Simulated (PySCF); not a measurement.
# FH5P2Si2: core binding energies at several levels of theory, part 3 of 4

PySCF 2.14.0. Atoms count from 0.

### 7 X-ray photoelectron lines: SCAN, X2C

What the job is given:

```
{"job": {"kind": "xps", "basis": "pcX-1"}, "charge": 0, "multiplicity": 1}
F      0.173758    -2.676257    -0.526601
Si     0.158552    -1.250285     0.254809
P     -1.711658    -0.032613    -0.137199
Si    -0.080659     1.565633    -0.009320
P      1.683976     0.216563    -0.527129
H      0.301319    -1.543383     1.709206
H     -1.472141    -0.130679    -1.548330
H     -0.281006     2.672222    -0.988547
H     -0.010068     2.123752     1.372907
H      2.459467     0.354286     0.664110
```

Level: delta-SCF UKS SCAN, pcX-1 on the ionised atom, pcseg-1 elsewhere, spin-free X2C.

What it wrote:

```text
ground state, core basis on atom 0 (F), 121 functions
  cycle   1  E = -1367.14645475  |g| = 6.41e-01
  cycle   2  E = -1366.95975885  |g| = 1.27e+00
  cycle   3  E = -1367.21418358  |g| = 1.09e-01
  cycle   4  E = -1367.21716998  |g| = 4.48e-02
  cycle   5  E = -1367.21774991  |g| = 1.30e-02
  cycle   6  E = -1367.21779941  |g| = 5.68e-03
  cycle   7  E = -1367.21781053  |g| = 9.48e-04
  cycle   8  E = -1367.21781237  |g| = 2.25e-04
  E(ground) = -1367.32213399 Eh
hole in F 1s of atom 0
  cycle   1  E = -1340.87557808  |g| = 2.58e+00
  cycle   2  E = -1340.58597167  |g| = 2.17e+00
  cycle   3  E = -1341.62159443  |g| = 4.62e-01
  cycle   4  E = -1341.65347463  |g| = 3.71e-01
  cycle   5  E = -1341.76742909  |g| = 4.19e-02
  cycle   6  E = -1341.76828638  |g| = 2.18e-02
  cycle   7  E = -1341.76864945  |g| = 5.31e-03
  cycle   8  E = -1341.76866718  |g| = 2.72e-03
  cycle   9  E = -1341.76867539  |g| = 4.84e-04
  E(ion) = -1341.87927236 Eh   <S^2> = 0.7565   hole on atom = 1.000   binding energy = 692.336 eV
ground state, core basis on atom 1 (Si), 133 functions
  cycle   1  E = -1367.31691517  |g| = 1.82e-01
  cycle   2  E = -1367.31695249  |g| = 3.97e-02
  cycle   3  E = -1367.31680312  |g| = 4.36e-02
  cycle   4  E = -1367.31707052  |g| = 1.11e-02
  cycle   5  E = -1367.31709001  |g| = 8.04e-04
  cycle   6  E = -1367.31709270  |g| = 1.74e-04
  E(ground) = -1367.37558927 Eh
hole in Si 1s of atom 1
  cycle   1  E = -1298.32640199  |g| = 4.35e+00
  cycle   2  E = -1297.57266057  |g| = 2.44e+00
  cycle   3  E = -1298.12574479  |g| = 1.24e+00
  cycle   4  E = -1299.27442442  |g| = 3.98e-01
  cycle   5  E = -1299.39361352  |g| = 9.04e-02
  cycle   6  E = -1299.39701398  |g| = 5.46e-02
  cycle   7  E = -1299.39928560  |g| = 1.49e-02
  cycle   8  E = -1299.39946086  |g| = 3.44e-03
  cycle   9  E = -1299.39947057  |g| = 1.46e-03
  cycle  10  E = -1299.39947306  |g| = 4.39e-04
  E(ion) = -1299.46750651 Eh   <S^2> = 0.7529   hole on atom = 1.000   binding energy = 1847.873 eV
hole in Si 2p of atom 1
  cycle   1  E = -1362.98618223  |g| = 1.24e+00
  cycle   2  E = -1362.28481510  |g| = 1.45e+00
  cycle   3  E = -1363.14938562  |g| = 4.61e-01
  cycle   4  E = -1363.30809374  |g| = 1.37e-01
  cycle   5  E = -1363.31960548  |g| = 7.39e-02
  cycle   6  E = -1363.32267127  |g| = 1.97e-02
  cycle   7  E = -1363.32283112  |g| = 6.62e-03
  cycle   8  E = -1363.32285215  |g| = 2.96e-03
  cycle   9  E = -1363.32285624  |g| = 6.85e-04
  cycle  10  E = -1363.32285667  |g| = 2.47e-04
  E(ion) = -1363.39355802 Eh   <S^2> = 0.7514   hole on atom = 1.002   binding energy = 108.357 eV
  2p3/2 = 108.095 eV   2p1/2 = 108.718 eV
ground state, core basis on atom 2 (P), 133 functions
  cycle   1  E = -1367.33346088  |g| = 2.17e-01
  cycle   2  E = -1367.33221570  |g| = 8.56e-02
  cycle   3  E = -1367.33172440  |g| = 9.90e-02
  cycle   4  E = -1367.33462620  |g| = 8.67e-03
  cycle   5  E = -1367.33464153  |g| = 4.46e-03
  cycle   6  E = -1367.33464861  |g| = 5.86e-04
  cycle   7  E = -1367.33464439  |g| = 1.42e-04
  E(ground) = -1367.40564686 Eh
hole in P 1s of atom 2
  cycle   1  E = -1287.17002193  |g| = 4.72e+00
  cycle   2  E = -1286.01223544  |g| = 2.49e+00
  cycle   3  E = -1281.42888876  |g| = 2.45e+00
  cycle   4  E = -1288.30616991  |g| = 2.07e-01
  cycle   5  E = -1288.30233189  |g| = 2.29e-01
  cycle   6  E = -1288.33390493  |g| = 6.97e-02
  cycle   7  E = -1288.33550657  |g| = 2.17e-02
  cycle   8  E = -1288.33570817  |g| = 7.75e-03
  cycle   9  E = -1288.33574443  |g| = 1.99e-03
  cycle  10  E = -1288.33574808  |g| = 5.11e-04
  cycle  11  E = -1288.33574899  |g| = 1.86e-04
  E(ion) = -1288.40826178 Eh   <S^2> = 0.7520   hole on atom = 1.000   binding energy = 2149.628 eV
hole in P 2p of atom 2
  cycle   1  E = -1361.90437458  |g| = 1.38e+00
  cycle   2  E = -1361.00435271  |g| = 1.58e+00
  cycle   3  E = -1362.05019946  |g| = 5.52e-01
  cycle   4  E = -1362.28854422  |g| = 1.64e-01
  cycle   5  E = -1362.30330396  |g| = 7.79e-02
  cycle   6  E = -1362.30715413  |g| = 2.66e-02
  cycle   7  E = -1362.30739276  |g| = 1.35e-02
  cycle   8  E = -1362.30747967  |g| = 4.03e-03
  cycle   9  E = -1362.30749015  |g| = 1.42e-03
  cycle  10  E = -1362.30749227  |g| = 5.54e-04
  cycle  11  E = -1362.30749152  |g| = 2.62e-04
  E(ion) = -1362.39061142 Eh   <S^2> = 0.7541   hole on atom = 1.002   binding energy = 136.466 eV
  2p3/2 = 136.215 eV   2p1/2 = 137.099 eV
ground state, core basis on atom 3 (Si), 133 functions
  cycle   1  E = -1367.31476725  |g| = 1.86e-01
  cycle   2  E = -1367.31355830  |g| = 7.70e-02
  cycle   3  E = -1367.31331089  |g| = 7.95e-02
  cycle   4  E = -1367.31581075  |g| = 9.70e-03
  cycle   5  E = -1367.31582952  |g| = 3.79e-03
  cycle   6  E = -1367.31583640  |g| = 6.64e-04
  cycle   7  E = -1367.31583630  |g| = 1.85e-04
  E(ground) = -1367.37500054 Eh
hole in Si 1s of atom 3
  cycle   1  E = -1298.35576324  |g| = 4.35e+00
  cycle   2  E = -1298.05706803  |g| = 2.27e+00
  cycle   3  E = -1298.48284873  |g| = 1.08e+00
  cycle   4  E = -1299.30587184  |g| = 4.16e-01
  cycle   5  E = -1299.42812239  |g| = 1.40e-01
  cycle   6  E = -1299.43191457  |g| = 9.57e-02
  cycle   7  E = -1299.43521158  |g| = 1.16e-02
  cycle   8  E = -1299.43530442  |g| = 4.28e-03
  cycle   9  E = -1299.43531816  |g| = 1.43e-03
  cycle  10  E = -1299.43531990  |g| = 5.46e-04
  cycle  11  E = -1299.43532030  |g| = 3.39e-04
  E(ion) = -1299.50362901 Eh   <S^2> = 0.7530   hole on atom = 1.000   binding energy = 1846.874 eV
hole in Si 2p of atom 3
  cycle   1  E = -1363.01360354  |g| = 1.24e+00
  cycle   2  E = -1362.53908438  |g| = 1.31e+00
  cycle   3  E = -1363.21716162  |g| = 4.16e-01
  cycle   4  E = -1363.34459083  |g| = 1.30e-01
  cycle   5  E = -1363.35396009  |g| = 6.68e-02
  cycle   6  E = -1363.35570748  |g| = 1.33e-02
  cycle   7  E = -1363.35577668  |g| = 4.47e-03
  cycle   8  E = -1363.35579044  |g| = 1.43e-03
  cycle   9  E = -1363.35578936  |g| = 4.02e-04
  E(ion) = -1363.42650193 Eh   <S^2> = 0.7520   hole on atom = 1.002   binding energy = 107.444 eV
  2p3/2 = 107.258 eV   2p1/2 = 107.879 eV
```

It took 52 s on 1 thread of Arm Neoverse N1, shared host; peak memory 0.42 GiB.

Binding energies by hole, beside the orbital energy of the ground state; the difference holds orbital relaxation and, for a density functional, its self-interaction error:

| hole | stands for | environment | ΔSCF (eV; 2p as the shell's mean) | −ε (eV) | ⟨S²⟩ |
| --- | --- | --- | --- | --- | --- |
| F1s on F0 | F0 | fluorine bonded to Si | 692.34 | 666.3 | 0.757 |
| Si1s on Si1 | Si1 | silicon bonded to F, 2 P, H, in a 4-membered ring | 1847.87 | 1795.1 | 0.753 |
| Si2p on Si1 | Si1 | silicon bonded to F, 2 P, H, in a 4-membered ring | 108.30 | 97.9 | 0.751 |
| P1s on P2 | P2, P4 | phosphorus bonded to 2 Si, H, in a 4-membered ring | 2149.63 | 2092.9 | 0.752 |
| P2p on P2 | P2, P4 | phosphorus bonded to 2 Si, H, in a 4-membered ring | 136.51 | 125.9 | 0.754 |
| Si1s on Si3 | Si3 | silicon bonded to 2 P, 2 H, in a 4-membered ring | 1846.87 | 1794.3 | 0.753 |
| Si2p on Si3 | Si3 | silicon bonded to 2 P, 2 H, in a 4-membered ring | 107.46 | 97.2 | 0.752 |

Each hole run stands for the others of its class of like atoms.

With the spin-orbit splitting: Si1 2p3/2 108.09, 2p1/2 108.72 eV; P2 2p3/2 136.21, 2p1/2 137.10 eV; Si3 2p3/2 107.26, 2p1/2 107.88 eV. The table gives each 2p level as the mean over the whole 2p shell (two parts 2p3/2, one part 2p1/2), which differs a little from the single hole in the log.

### 8 Core-electron binding energies: SCAN, X2C

The job, as its differences from that of step 7:

```diff
@@ -1,2 +1,2 @@
-{"job": {"kind": "xps", "basis": "pcX-1"}, "charge": 0, "multiplicity": 1}
+{"job": {"kind": "xps", "basis": "def2-TZVP"}, "charge": 0, "multiplicity": 1}
 F      0.173758    -2.676257    -0.526601
```

Method: delta-SCF UKS SCAN, def2-TZVP on the ionised atom, pcseg-1 elsewhere, spin-free X2C.

What it wrote:

```text
ground state, core basis on atom 0 (F), 128 functions
  cycle   1  E = -1367.20555316  |g| = 6.40e-01
  cycle   2  E = -1366.99410959  |g| = 1.33e+00
  cycle   3  E = -1367.27527445  |g| = 1.12e-01
  cycle   4  E = -1367.27852849  |g| = 4.54e-02
  cycle   5  E = -1367.27920426  |g| = 1.19e-02
  cycle   6  E = -1367.27925167  |g| = 4.28e-03
  cycle   7  E = -1367.27925619  |g| = 8.42e-04
  cycle   8  E = -1367.27926216  |g| = 2.54e-04
  E(ground) = -1367.38361816 Eh
hole in F 1s of atom 0
  cycle   1  E = -1340.92768908  |g| = 2.46e+00
  cycle   2  E = -1340.68189690  |g| = 1.92e+00
  cycle   3  E = -1341.63948138  |g| = 5.00e-01
  cycle   4  E = -1341.70840210  |g| = 3.49e-01
  cycle   5  E = -1341.80755767  |g| = 5.08e-02
  cycle   6  E = -1341.80886662  |g| = 2.13e-02
  cycle   7  E = -1341.80921867  |g| = 5.49e-03
  cycle   8  E = -1341.80923287  |g| = 2.88e-03
  cycle   9  E = -1341.80924172  |g| = 5.03e-04
  cycle  10  E = -1341.80924343  |g| = 2.54e-04
  E(ion) = -1341.92059615 Eh   <S^2> = 0.7563   hole on atom = 1.000   binding energy = 692.884 eV
ground state, core basis on atom 1 (Si), 130 functions
  cycle   1  E = -1367.27345589  |g| = 1.44e-01
  cycle   2  E = -1367.26505704  |g| = 2.60e-01
  cycle   3  E = -1367.27687579  |g| = 1.02e-02
  cycle   4  E = -1367.27688394  |g| = 4.02e-03
  cycle   5  E = -1367.27689228  |g| = 1.35e-03
  cycle   6  E = -1367.27689232  |g| = 2.87e-04
  E(ground) = -1367.33691707 Eh
hole in Si 1s of atom 1
  cycle   1  E = -1298.26909444  |g| = 2.95e+00
  cycle   2  E = -1297.28121820  |g| = 2.17e+00
  cycle   3  E = -1298.10841675  |g| = 1.13e+00
  cycle   4  E = -1299.15931216  |g| = 2.83e-01
  cycle   5  E = -1299.21716849  |g| = 8.59e-02
  cycle   6  E = -1299.22070054  |g| = 5.10e-02
  cycle   7  E = -1299.22200499  |g| = 1.93e-02
  cycle   8  E = -1299.22217417  |g| = 6.64e-03
  cycle   9  E = -1299.22219725  |g| = 1.70e-03
  cycle  10  E = -1299.22219763  |g| = 9.42e-04
  cycle  11  E = -1299.22219989  |g| = 3.51e-04
  E(ion) = -1299.29151995 Eh   <S^2> = 0.7527   hole on atom = 1.000   binding energy = 1851.610 eV
hole in Si 2p of atom 1
  cycle   1  E = -1362.94868446  |g| = 1.19e+00
  cycle   2  E = -1362.08475166  |g| = 1.50e+00
  cycle   3  E = -1363.07503411  |g| = 5.06e-01
  cycle   4  E = -1363.26659948  |g| = 1.40e-01
  cycle   5  E = -1363.27899389  |g| = 6.74e-02
  cycle   6  E = -1363.28186752  |g| = 2.02e-02
  cycle   7  E = -1363.28210639  |g| = 4.96e-03
  cycle   8  E = -1363.28211524  |g| = 3.03e-03
  cycle   9  E = -1363.28212025  |g| = 7.57e-04
  cycle  10  E = -1363.28211850  |g| = 2.56e-04
  E(ion) = -1363.35480962 Eh   <S^2> = 0.7513   hole on atom = 1.003   binding energy = 108.359 eV
  2p3/2 = 108.106 eV   2p1/2 = 108.719 eV
ground state, core basis on atom 2 (P), 130 functions
  cycle   1  E = -1367.25811212  |g| = 5.06e-02
  cycle   2  E = -1367.25696286  |g| = 7.62e-02
  cycle   3  E = -1367.25900763  |g| = 8.47e-03
  cycle   4  E = -1367.25902488  |g| = 3.86e-03
  cycle   5  E = -1367.25902610  |g| = 8.46e-04
  cycle   6  E = -1367.25903083  |g| = 2.81e-04
  E(ground) = -1367.33191751 Eh
hole in P 1s of atom 2
  cycle   1  E = -1287.07358014  |g| = 3.20e+00
  cycle   2  E = -1285.34635300  |g| = 2.26e+00
  cycle   3  E = -1281.42792757  |g| = 2.39e+00
  cycle   4  E = -1288.07605136  |g| = 2.19e-01
  cycle   5  E = -1288.09584815  |g| = 1.73e-01
  cycle   6  E = -1288.11021689  |g| = 6.98e-02
  cycle   7  E = -1288.11176831  |g| = 2.11e-02
  cycle   8  E = -1288.11199275  |g| = 6.86e-03
  cycle   9  E = -1288.11202500  |g| = 1.75e-03
  cycle  10  E = -1288.11202712  |g| = 4.91e-04
  E(ion) = -1288.18597214 Eh   <S^2> = 0.7520   hole on atom = 1.000   binding energy = 2153.671 eV
hole in P 2p of atom 2
  cycle   1  E = -1361.82537255  |g| = 1.33e+00
  cycle   2  E = -1360.18542149  |g| = 1.75e+00
  cycle   3  E = -1361.80770412  |g| = 6.89e-01
  cycle   4  E = -1362.20878211  |g| = 1.42e-01
  cycle   5  E = -1362.21836243  |g| = 7.69e-02
  cycle   6  E = -1362.22276426  |g| = 2.08e-02
  cycle   7  E = -1362.22301951  |g| = 8.13e-03
  cycle   8  E = -1362.22305717  |g| = 4.37e-03
  cycle   9  E = -1362.22306331  |g| = 1.69e-03
  cycle  10  E = -1362.22306696  |g| = 5.46e-04
  cycle  11  E = -1362.22306735  |g| = 2.85e-04
  E(ion) = -1362.30893892 Eh   <S^2> = 0.7540   hole on atom = 1.002   binding energy = 136.682 eV
  2p3/2 = 136.440 eV   2p1/2 = 137.311 eV
ground state, core basis on atom 3 (Si), 130 functions
  cycle   1  E = -1367.26641836  |g| = 5.58e-02
  cycle   2  E = -1367.26556970  |g| = 6.50e-02
  cycle   3  E = -1367.26704451  |g| = 1.70e-02
  cycle   4  E = -1367.26714287  |g| = 3.53e-03
  cycle   5  E = -1367.26714858  |g| = 8.07e-04
  cycle   6  E = -1367.26714971  |g| = 4.13e-04
  E(ground) = -1367.32777038 Eh
hole in Si 1s of atom 3
  cycle   1  E = -1298.28831127  |g| = 2.95e+00
  cycle   2  E = -1297.72308587  |g| = 1.99e+00
  cycle   3  E = -1298.33436293  |g| = 1.02e+00
  cycle   4  E = -1299.18750268  |g| = 2.86e-01
  cycle   5  E = -1299.24090518  |g| = 1.28e-01
  cycle   6  E = -1299.24647759  |g| = 5.43e-02
  cycle   7  E = -1299.24751055  |g| = 9.35e-03
  cycle   8  E = -1299.24757424  |g| = 2.60e-03
  cycle   9  E = -1299.24757792  |g| = 1.39e-03
  cycle  10  E = -1299.24757819  |g| = 4.79e-04
  E(ion) = -1299.31692909 Eh   <S^2> = 0.7530   hole on atom = 1.000   binding energy = 1850.669 eV
hole in Si 2p of atom 3
  cycle   1  E = -1362.96531204  |g| = 1.19e+00
  cycle   2  E = -1362.32042260  |g| = 1.35e+00
  cycle   3  E = -1363.11767774  |g| = 4.78e-01
  cycle   4  E = -1363.29103160  |g| = 1.37e-01
  cycle   5  E = -1363.30088950  |g| = 7.48e-02
  cycle   6  E = -1363.30312446  |g| = 1.49e-02
  cycle   7  E = -1363.30322375  |g| = 3.70e-03
  cycle   8  E = -1363.30323302  |g| = 1.67e-03
  cycle   9  E = -1363.30323149  |g| = 3.91e-04
  E(ion) = -1363.37692729 Eh   <S^2> = 0.7519   hole on atom = 1.003   binding energy = 107.508 eV
  2p3/2 = 107.321 eV   2p1/2 = 107.932 eV
```

It took 57 s on 1 thread of Arm Neoverse N1, shared host; peak memory 0.42 GiB.

The holes in one table. −ε is the ground-state orbital energy:

| hole | stands for | environment | ΔSCF (eV; 2p as the shell's mean) | −ε (eV) | ⟨S²⟩ |
| --- | --- | --- | --- | --- | --- |
| F1s on F0 | F0 | fluorine bonded to Si | 692.88 | 666.7 | 0.756 |
| Si1s on Si1 | Si1 | silicon bonded to F, 2 P, H, in a 4-membered ring | 1851.61 | 1796.0 | 0.753 |
| Si2p on Si1 | Si1 | silicon bonded to F, 2 P, H, in a 4-membered ring | 108.31 | 97.8 | 0.751 |
| P1s on P2 | P2, P4 | phosphorus bonded to 2 Si, H, in a 4-membered ring | 2153.67 | 2094.0 | 0.752 |
| P2p on P2 | P2, P4 | phosphorus bonded to 2 Si, H, in a 4-membered ring | 136.73 | 126.0 | 0.754 |
| Si1s on Si3 | Si3 | silicon bonded to 2 P, 2 H, in a 4-membered ring | 1850.67 | 1795.2 | 0.753 |
| Si2p on Si3 | Si3 | silicon bonded to 2 P, 2 H, in a 4-membered ring | 107.52 | 97.2 | 0.752 |

Each hole run stands for the others of its class of like atoms.

With the spin-orbit splitting: Si1 2p3/2 108.11, 2p1/2 108.72 eV; P2 2p3/2 136.44, 2p1/2 137.31 eV; Si3 2p3/2 107.32, 2p1/2 107.93 eV. The table gives each 2p level as the mean over the whole 2p shell (two parts 2p3/2, one part 2p1/2), which differs a little from the single hole in the log.

(Continued in part 4 of 4.)
